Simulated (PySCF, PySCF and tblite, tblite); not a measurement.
# C5H10BNO3: a path driven as rotation about a bond, and NMR exchange, part 2 of 2

PySCF and tblite. Atoms count from 0. The steps go on from the part before.

## Step 7: Shieldings, start: CAM-B3LYP/pcSseg-1

Job settings and geometry (Å):

```
{"job": {"kind": "nmr", "xc": "CAM-B3LYP", "basis": "pcSseg-1", "pop": false}, "charge": 0, "multiplicity": 1}
C      2.746878     1.237738    -0.803683
C      2.086350     0.691503     0.465793
C      1.159054    -0.352740     0.161581
N      0.468905    -1.222433    -0.127025
B     -0.704380    -2.155674    -0.422322
O     -1.901269    -1.320082    -0.576663
C     -2.534592    -0.823445     0.509984
O     -2.802442     0.596759     0.341795
C     -1.873190     1.463293     0.639440
O     -0.786176     1.265180     1.110927
H      1.995996     1.633584    -1.482412
H      3.434306     2.037221    -0.540478
H      3.300666     0.455548    -1.317463
H      2.839180     0.295722     1.153686
H      1.522472     1.476479     0.977406
H     -0.456498    -2.659545    -1.463645
H     -0.733408    -2.894966     0.516677
H     -1.973281    -0.948908     1.450164
H     -3.548216    -1.243190     0.616579
H     -2.245502     2.478635     0.403905
```

What it wrote:

```text
coarse grid: 17040 points
cycle   1  E = -501.1985880369  dE =  1.868e+00  |g| = 1.179e+00  |ddm| = 3.821e+00
cycle   2  E = -500.9539602249  dE =  2.446e-01  |g| = 1.705e+00  |ddm| = 1.744e+00
cycle   3  E = -501.4608595935  dE = -5.069e-01  |g| = 1.888e-01  |ddm| = 1.080e+00
cycle   4  E = -501.4656115557  dE = -4.752e-03  |g| = 1.024e-01  |ddm| = 1.406e-01
cycle   5  E = -501.4674267956  dE = -1.815e-03  |g| = 1.457e-02  |ddm| = 5.617e-02
cycle   6  E = -501.4674625731  dE = -3.578e-05  |g| = 7.796e-03  |ddm| = 1.459e-02
cycle   7  E = -501.4674733748  dE = -1.080e-05  |g| = 2.722e-03  |ddm| = 5.185e-03
cycle   8  E = -501.4674747963  dE = -1.422e-06  |g| = 8.225e-04  |ddm| = 2.106e-03
final grid: 165584 points
cycle   9  E = -501.5750914064  dE = -4.795e-05  |g| = 4.552e-03  |ddm| = 1.863e-02
cycle  10  E = -501.5750918171  dE = -4.107e-07  |g| = 4.580e-03  |ddm| = 5.641e-03
cycle  11  E = -501.5750959247  dE = -4.108e-06  |g| = 9.386e-04  |ddm| = 2.679e-03
cycle  12  E = -501.5750960672  dE = -1.424e-07  |g| = 3.726e-04  |ddm| = 6.345e-04
cycle  13  E = -501.5750960918  dE = -2.459e-08  |g| = 1.392e-04  |ddm| = 2.698e-04
cycle  14  E = -501.5750960955  dE = -3.746e-09  |g| = 2.449e-05  |ddm| = 9.803e-05
cycle  15  E = -501.5750960957  dE = -1.435e-10  |g| = 7.326e-06  |ddm| = 2.817e-05
converged SCF energy = -501.5750960957

GIAO shielding tensors (ppm)
atom      isotropic    diamagn.    paramagn.     s11        s22        s33       span
  0 C      173.043     244.863     -71.820    163.606    169.187    186.335     22.729
  1 C      171.763     250.336     -78.573    159.793    169.545    185.953     26.160
  2 C       52.302     272.767    -220.465    -49.789    -39.069    245.764    295.553
  3 N       35.849     336.936    -301.087   -114.354    -94.104    316.004    430.358
  4 B      114.296     189.369     -75.073    104.041    109.333    129.513     25.473
  5 O      262.704     400.064    -137.360    197.737    244.300    346.076    148.339
  6 C       87.696     242.887    -155.191     49.772     93.454    119.862     70.090
  7 O       68.758     401.286    -332.528   -124.162    106.648    223.788    347.950
  8 C       12.009     248.899    -236.891    -86.600     48.336     74.289    160.890
  9 O      -77.895     408.514    -486.409   -362.058   -178.733    307.106    669.164
 10 H       30.302      30.789      -0.487     25.797     29.417     35.691      9.894
 11 H       30.497      26.486       4.011     25.962     27.459     38.070     12.107
 12 H       30.400      28.239       2.161     26.123     28.482     36.595     10.472
 13 H       29.284      28.319       0.964     24.291     28.020     35.541     11.251
 14 H       27.987      31.677      -3.691     22.325     27.435     34.201     11.876
 15 H       29.182      31.084      -1.902     25.365     29.563     32.617      7.252
 16 H       29.064      31.500      -2.436     25.339     29.632     32.221      6.883
 17 H       25.981      32.203      -6.222     23.844     25.928     28.171      4.326
 18 H       26.150      27.419      -1.269     21.199     25.782     31.469     10.270
 19 H       23.531      28.102      -4.571     18.723     23.886     27.984      9.261
```

Wall time 46 s (1 thread of Arm Neoverse V2, shared host); peak memory 1.2 GiB.

This run: HOMO -8.76 eV, LUMO 0.71 eV; dipole 6.04 D.

## Step 8: Shieldings, saddle of leg 1: CAM-B3LYP/pcSseg-1

Job settings and geometry (Å):

```
{"job": {"kind": "nmr", "xc": "CAM-B3LYP", "basis": "pcSseg-1", "pop": false}, "charge": 0, "multiplicity": 1}
C      2.702674     1.143315    -1.172581
C      2.230210     0.829638     0.250815
C      1.272721    -0.229880     0.245469
N      0.549883    -1.119070     0.202743
B     -0.649228    -2.019660    -0.028611
O     -1.596957    -1.223144    -0.844934
C     -2.674104    -0.663336    -0.300238
O     -2.503860     0.726929     0.166769
C     -1.775810     1.076779     1.215750
O     -0.598962     1.305804     1.226412
H      1.859001     1.428526    -1.795339
H      3.412039     1.966315    -1.146963
H      3.186314     0.277611    -1.618825
H      3.072307     0.535654     0.883901
H      1.741692     1.700271     0.696735
H     -0.239249    -2.926860    -0.673263
H     -1.064050    -2.305404     1.054588
H     -3.071970    -1.218021     0.570364
H     -3.456007    -0.527861    -1.058437
H     -2.396646     1.242396     2.125646
```

What it wrote:

```text
coarse grid: 17040 points
cycle   1  E = -501.1738399333  dE =  1.853e+00  |g| = 1.194e+00  |ddm| = 3.824e+00
cycle   2  E = -500.9097718930  dE =  2.641e-01  |g| = 1.750e+00  |ddm| = 1.744e+00
cycle   3  E = -501.4414318521  dE = -5.317e-01  |g| = 1.930e-01  |ddm| = 1.084e+00
cycle   4  E = -501.4466497923  dE = -5.218e-03  |g| = 9.912e-02  |ddm| = 1.484e-01
cycle   5  E = -501.4483223849  dE = -1.673e-03  |g| = 1.288e-02  |ddm| = 5.605e-02
cycle   6  E = -501.4483520368  dE = -2.965e-05  |g| = 7.458e-03  |ddm| = 1.396e-02
cycle   7  E = -501.4483625357  dE = -1.050e-05  |g| = 3.018e-03  |ddm| = 5.279e-03
cycle   8  E = -501.4483643575  dE = -1.822e-06  |g| = 8.360e-04  |ddm| = 2.424e-03
final grid: 165584 points
cycle   9  E = -501.5564014967  dE = -4.675e-05  |g| = 4.573e-03  |ddm| = 1.677e-02
cycle  10  E = -501.5564017507  dE = -2.540e-07  |g| = 4.718e-03  |ddm| = 5.685e-03
cycle  11  E = -501.5564060655  dE = -4.315e-06  |g| = 9.171e-04  |ddm| = 2.740e-03
cycle  12  E = -501.5564062033  dE = -1.378e-07  |g| = 3.733e-04  |ddm| = 6.208e-04
cycle  13  E = -501.5564062280  dE = -2.467e-08  |g| = 1.488e-04  |ddm| = 2.622e-04
cycle  14  E = -501.5564062323  dE = -4.332e-09  |g| = 2.612e-05  |ddm| = 1.028e-04
cycle  15  E = -501.5564062325  dE = -1.785e-10  |g| = 1.042e-05  |ddm| = 3.145e-05
converged SCF energy = -501.5564062325

GIAO shielding tensors (ppm)
atom      isotropic    diamagn.    paramagn.     s11        s22        s33       span
  0 C      173.157     245.186     -72.029    163.876    169.560    186.036     22.160
  1 C      171.251     250.349     -79.098    159.375    169.177    185.200     25.825
  2 C       50.346     273.201    -222.855    -48.973    -43.476    243.486    292.459
  3 N       35.931     336.992    -301.061   -106.092    -97.887    311.773    417.866
  4 B      112.309     191.220     -78.911     98.393    108.329    130.204     31.811
  5 O      234.976     401.200    -166.224    154.912    194.846    355.170    200.259
  6 C       78.404     234.927    -156.523     44.609     86.054    104.548     59.940
  7 O       92.556     405.922    -313.367      7.398    105.660    164.609    157.211
  8 C        4.482     245.750    -241.268    -94.874     35.717     72.603    167.477
  9 O     -185.030     409.351    -594.381   -531.341   -292.895    269.145    800.486
 10 H       30.021      30.959      -0.938     25.477     29.182     35.403      9.926
 11 H       30.438      26.408       4.030     25.864     27.417     38.032     12.168
 12 H       30.324      28.526       1.797     26.179     28.371     36.421     10.242
 13 H       29.286      27.940       1.347     24.340     27.805     35.714     11.374
 14 H       28.240      31.448      -3.208     23.098     27.409     34.213     11.115
 15 H       28.911      31.017      -2.106     25.369     29.184     32.182      6.813
 16 H       29.471      32.751      -3.280     26.638     29.620     32.155      5.516
 17 H       26.139      28.784      -2.645     21.562     26.948     29.907      8.345
 18 H       25.974      27.026      -1.053     20.955     26.144     30.822      9.867
 19 H       23.030      27.446      -4.416     18.456     23.195     27.439      8.984
```

Wall time 45 s (1 thread of Arm Neoverse V2, shared host); peak memory 1.2 GiB.

In short: HOMO -8.81 eV, LUMO 0.54 eV; dipole 4.65 D.

## Step 9: Shieldings, end: CAM-B3LYP/pcSseg-1

Job settings and geometry (Å):

```
{"job": {"kind": "nmr", "xc": "CAM-B3LYP", "basis": "pcSseg-1", "pop": false}, "charge": 0, "multiplicity": 1}
C      2.479901     1.166705    -1.098227
C      2.050689     0.825174     0.332672
C      1.172139    -0.298503     0.346721
N      0.451954    -1.191806     0.345048
B     -0.749637    -2.127625     0.165914
O     -1.661516    -1.438629    -0.767964
C     -2.481925    -0.477075    -0.309278
O     -1.763050     0.744864    -0.002225
C     -1.423630     0.990555     1.241141
O     -0.634134     1.834316     1.559029
H      1.609015     1.383574    -1.711098
H      3.122371     2.042794    -1.082916
H      3.025042     0.339609    -1.546832
H      2.919615     0.604526     0.958693
H      1.499223     1.661673     0.779005
H     -0.328214    -3.101205    -0.354438
H     -1.188040    -2.272881     1.268809
H     -3.032440    -0.767997     0.608398
H     -3.185189    -0.193542    -1.102413
H     -1.941539     0.350526     1.989718
```

What it wrote:

```text
coarse grid: 17040 points
cycle   1  E = -501.1832157718  dE =  1.893e+00  |g| = 1.206e+00  |ddm| = 3.830e+00
cycle   2  E = -500.8947058339  dE =  2.885e-01  |g| = 1.794e+00  |ddm| = 1.870e+00
cycle   3  E = -501.4577563112  dE = -5.631e-01  |g| = 1.896e-01  |ddm| = 1.159e+00
cycle   4  E = -501.4623848392  dE = -4.629e-03  |g| = 1.062e-01  |ddm| = 1.460e-01
cycle   5  E = -501.4642902029  dE = -1.905e-03  |g| = 1.182e-02  |ddm| = 5.848e-02
cycle   6  E = -501.4643156935  dE = -2.549e-05  |g| = 6.608e-03  |ddm| = 1.271e-02
cycle   7  E = -501.4643239144  dE = -8.221e-06  |g| = 2.678e-03  |ddm| = 4.824e-03
final grid: 165584 points
cycle   8  E = -501.5720899646  dE = -4.533e-05  |g| = 6.598e-03  |ddm| = 1.934e-02
cycle   9  E = -501.5720807584  dE =  9.206e-06  |g| = 9.797e-03  |ddm| = 8.584e-03
cycle  10  E = -501.5720981660  dE = -1.741e-05  |g| = 1.332e-03  |ddm| = 5.320e-03
cycle  11  E = -501.5720985304  dE = -3.644e-07  |g| = 2.640e-04  |ddm| = 8.678e-04
cycle  12  E = -501.5720985423  dE = -1.186e-08  |g| = 1.755e-04  |ddm| = 2.537e-04
cycle  13  E = -501.5720985478  dE = -5.452e-09  |g| = 3.346e-05  |ddm| = 1.165e-04
cycle  14  E = -501.5720985480  dE = -2.474e-10  |g| = 1.860e-05  |ddm| = 3.515e-05
converged SCF energy = -501.5720985480

GIAO shielding tensors (ppm)
atom      isotropic    diamagn.    paramagn.     s11        s22        s33       span
  0 C      173.612     246.149     -72.537    164.736    169.849    186.251     21.515
  1 C      172.356     252.298     -79.943    160.453    169.474    187.140     26.687
  2 C       50.134     275.059    -224.925    -48.902    -45.028    244.333    293.235
  3 N       37.037     337.595    -300.558   -108.511   -101.951    321.573    430.084
  4 B      113.409     191.404     -77.995    102.693    108.902    128.633     25.940
  5 O      248.692     398.589    -149.897    175.182    201.279    369.615    194.432
  6 C       82.212     236.936    -154.724     53.016     85.206    108.413     55.397
  7 O       65.128     409.346    -344.218   -135.791    113.891    217.284    353.074
  8 C        9.060     250.785    -241.725    -83.243     49.656     60.766    144.009
  9 O     -103.021     404.804    -507.824   -405.274   -197.605    293.817    699.091
 10 H       29.986      31.789      -1.803     25.376     29.459     35.123      9.746
 11 H       30.421      27.249       3.172     25.828     27.373     38.062     12.234
 12 H       30.385      29.176       1.209     26.142     28.287     36.728     10.586
 13 H       29.444      28.507       0.936     24.443     27.822     36.066     11.623
 14 H       27.822      32.551      -4.729     21.665     27.011     34.791     13.126
 15 H       28.975      30.783      -1.808     25.492     28.972     32.460      6.968
 16 H       29.285      32.458      -3.172     26.377     29.338     32.141      5.764
 17 H       26.229      29.118      -2.889     22.356     26.044     30.286      7.929
 18 H       25.763      27.309      -1.547     21.361     25.314     30.613      9.251
 19 H       23.440      30.771      -7.331     20.861     23.948     25.510      4.650
```

It took 44 s on 1 thread of Arm Neoverse V2, shared host; peak memory 1.2 GiB.

In short: HOMO -9.08 eV, LUMO 0.37 eV; dipole 3.84 D.

## Step 10: Kinetics and line shapes

Job settings and geometry (Å):

```
{"job": {"smiles": "CCC#[N+][BH2-]OCOC=O", "charge": 0, "mult": 1, "motion": "rotation", "what": "ester", "atoms": [8, 7], "drives": [{"terms": [["t", [9, 8, 7, 6], 0.5], ["t", [19, 8, 7, 6], 0.5]], "by": 180, "n": 12}], "study": "path", "level": {"kind": "nmr", "xc": "CAM-B3LYP", "basis": "pcSseg-1"}, "fields": [500, 600, 800], "first": 1, "seed": 782, "kind": "path"}, "charge": 0, "multiplicity": 1}
C      2.746878     1.237738    -0.803683
C      2.086350     0.691503     0.465793
C      1.159054    -0.352740     0.161581
N      0.468905    -1.222433    -0.127025
B     -0.704380    -2.155674    -0.422322
O     -1.901269    -1.320082    -0.576663
C     -2.534592    -0.823445     0.509984
O     -2.802442     0.596759     0.341795
C     -1.873190     1.463293     0.639440
O     -0.786176     1.265180     1.110927
H      1.995996     1.633584    -1.482412
H      3.434306     2.037221    -0.540478
H      3.300666     0.455548    -1.317463
H      2.839180     0.295722     1.153686
H      1.522472     1.476479     0.977406
H     -0.456498    -2.659545    -1.463645
H     -0.733408    -2.894966     0.516677
H     -1.973281    -0.948908     1.450164
H     -3.548216    -1.243190     0.616579
H     -2.245502     2.478635     0.403905
```

What it wrote:

```text
stationary points (kcal/mol above the start)
  n  kind          group   xTB      DFT    lowest mode
  0  minimum      C1       0.00     0.00      16.9
  1  saddle       C1      11.89    11.70    -298.5
  2  minimum      C1       1.00     1.40      21.3

GFN2-xTB energies: T/K, barrier G, reaction G (kcal/mol), k forward, k back (1/s)
 150.00    11.02     1.11   0.000275     0.0114
 200.00    11.05     1.17       3.54       66.7
 250.00    11.08     1.22   1.06e+03   1.24e+04
 298.15    11.13     1.27    4.3e+04   3.66e+05
 350.00    11.19     1.32   7.47e+05   4.98e+06
 400.00    11.26     1.36   5.86e+06   3.26e+07
 500.00    11.42     1.45   1.06e+08   4.55e+08

CAM-B3LYP/pcSseg-1 + D3(BJ) energies: T/K, barrier G, reaction G (kcal/mol), k forward, k back (1/s)
 150.00    10.83     1.51   0.000526     0.0836
 200.00    10.85     1.57       5.77        298
 250.00    10.89     1.62   1.57e+03    4.1e+04
 298.15    10.94     1.67   5.96e+04   9.99e+05
 350.00    11.00     1.72   9.87e+05   1.17e+07
 400.00    11.07     1.76   7.48e+06   6.89e+07
 500.00    11.23     1.85   1.29e+08   8.28e+08
```

Barriers by level (kcal/mol; entropies in cal/(mol K)). Zero-point and thermal terms come from xTB in every row. ΔG‡ leaves symmetry out; the rate counts one path; effective ΔG‡, where given, is the barrier that would give that rate by Eyring's equation alone:

```
                      level    ΔE‡  with zero-point    ΔH‡   ΔS‡  ΔG‡ (298 K)  ΔE of reaction  k at 298 K (1/s)  effective ΔG‡
                   GFN2-xTB  11.89            11.01  10.76  -1.2        11.13            1.00           4.3e+04          11.13
CAM-B3LYP/pcSseg-1 + D3(BJ)  11.70            10.82  10.57  -1.2        10.94            1.40             6e+04          10.94
```

Sites that the driver pairs across this motion, and where their lines would merge (no couplings; faster rotations or exchange between molecules can average them sooner):

```
nucleus        sites: shielding (ppm)  proton frequency (MHz)  spread (Hz)  coalescence (K)  lines at 298 K
    17O   O9: -77.9; O9 (end): -103.0                     800         2726        not given               –
    17O    O5: 262.7; O5 (end): 248.7                     800         1520        not given               –
    13C      C6: 87.7; C6 (end): 82.2                     800         1103        not given               –
    13C       C8: 12.0; C8 (end): 9.1                     800          593        not given               –
    13C      C2: 52.3; C2 (end): 50.1                     800          436        not given               –
    17O      O7: 68.8; O7 (end): 65.1                     800          394        not given               –
     1H  H18: 26.15; H18 (end): 25.76                     800          310        not given               –
    11B    B4: 114.3; B4 (end): 113.4                     800          228        not given               –
```

A dash: the driver gave no coalescence for this row (it judged the minor form too scarce).

Rows that set an atom against itself at the end compare its shielding in the two forms.

Lines of quadrupolar nuclei are broad, so their coalescence could hardly be seen.

## Step 11: What came out

The summary covers parts 1 to 2.

| quantity | value |
| --- | --- |
| barrier (CAM-B3LYP/pcSseg-1 + D3(BJ)) | ΔE‡ 11.7, ΔG‡(298 K) 10.9 kcal/mol |
| barrier (GFN2-xTB) | ΔE‡ 11.9 kcal/mol |
| rate at 298 K | 6e+04 s⁻¹ |
| end of the path | 1.4 kcal/mol from the start |
| stages that failed or stayed incomplete | 1 |

In words: The barrier is 11.7 kcal/mol at the DFT level (xTB: 11.9); with thermal terms and the count of paths the DFT value gives a rate of 6e+04 s⁻¹ at 298 K. An error of 1.4 kcal/mol changes that rate tenfold. It was not proven that each saddle links the two ends.
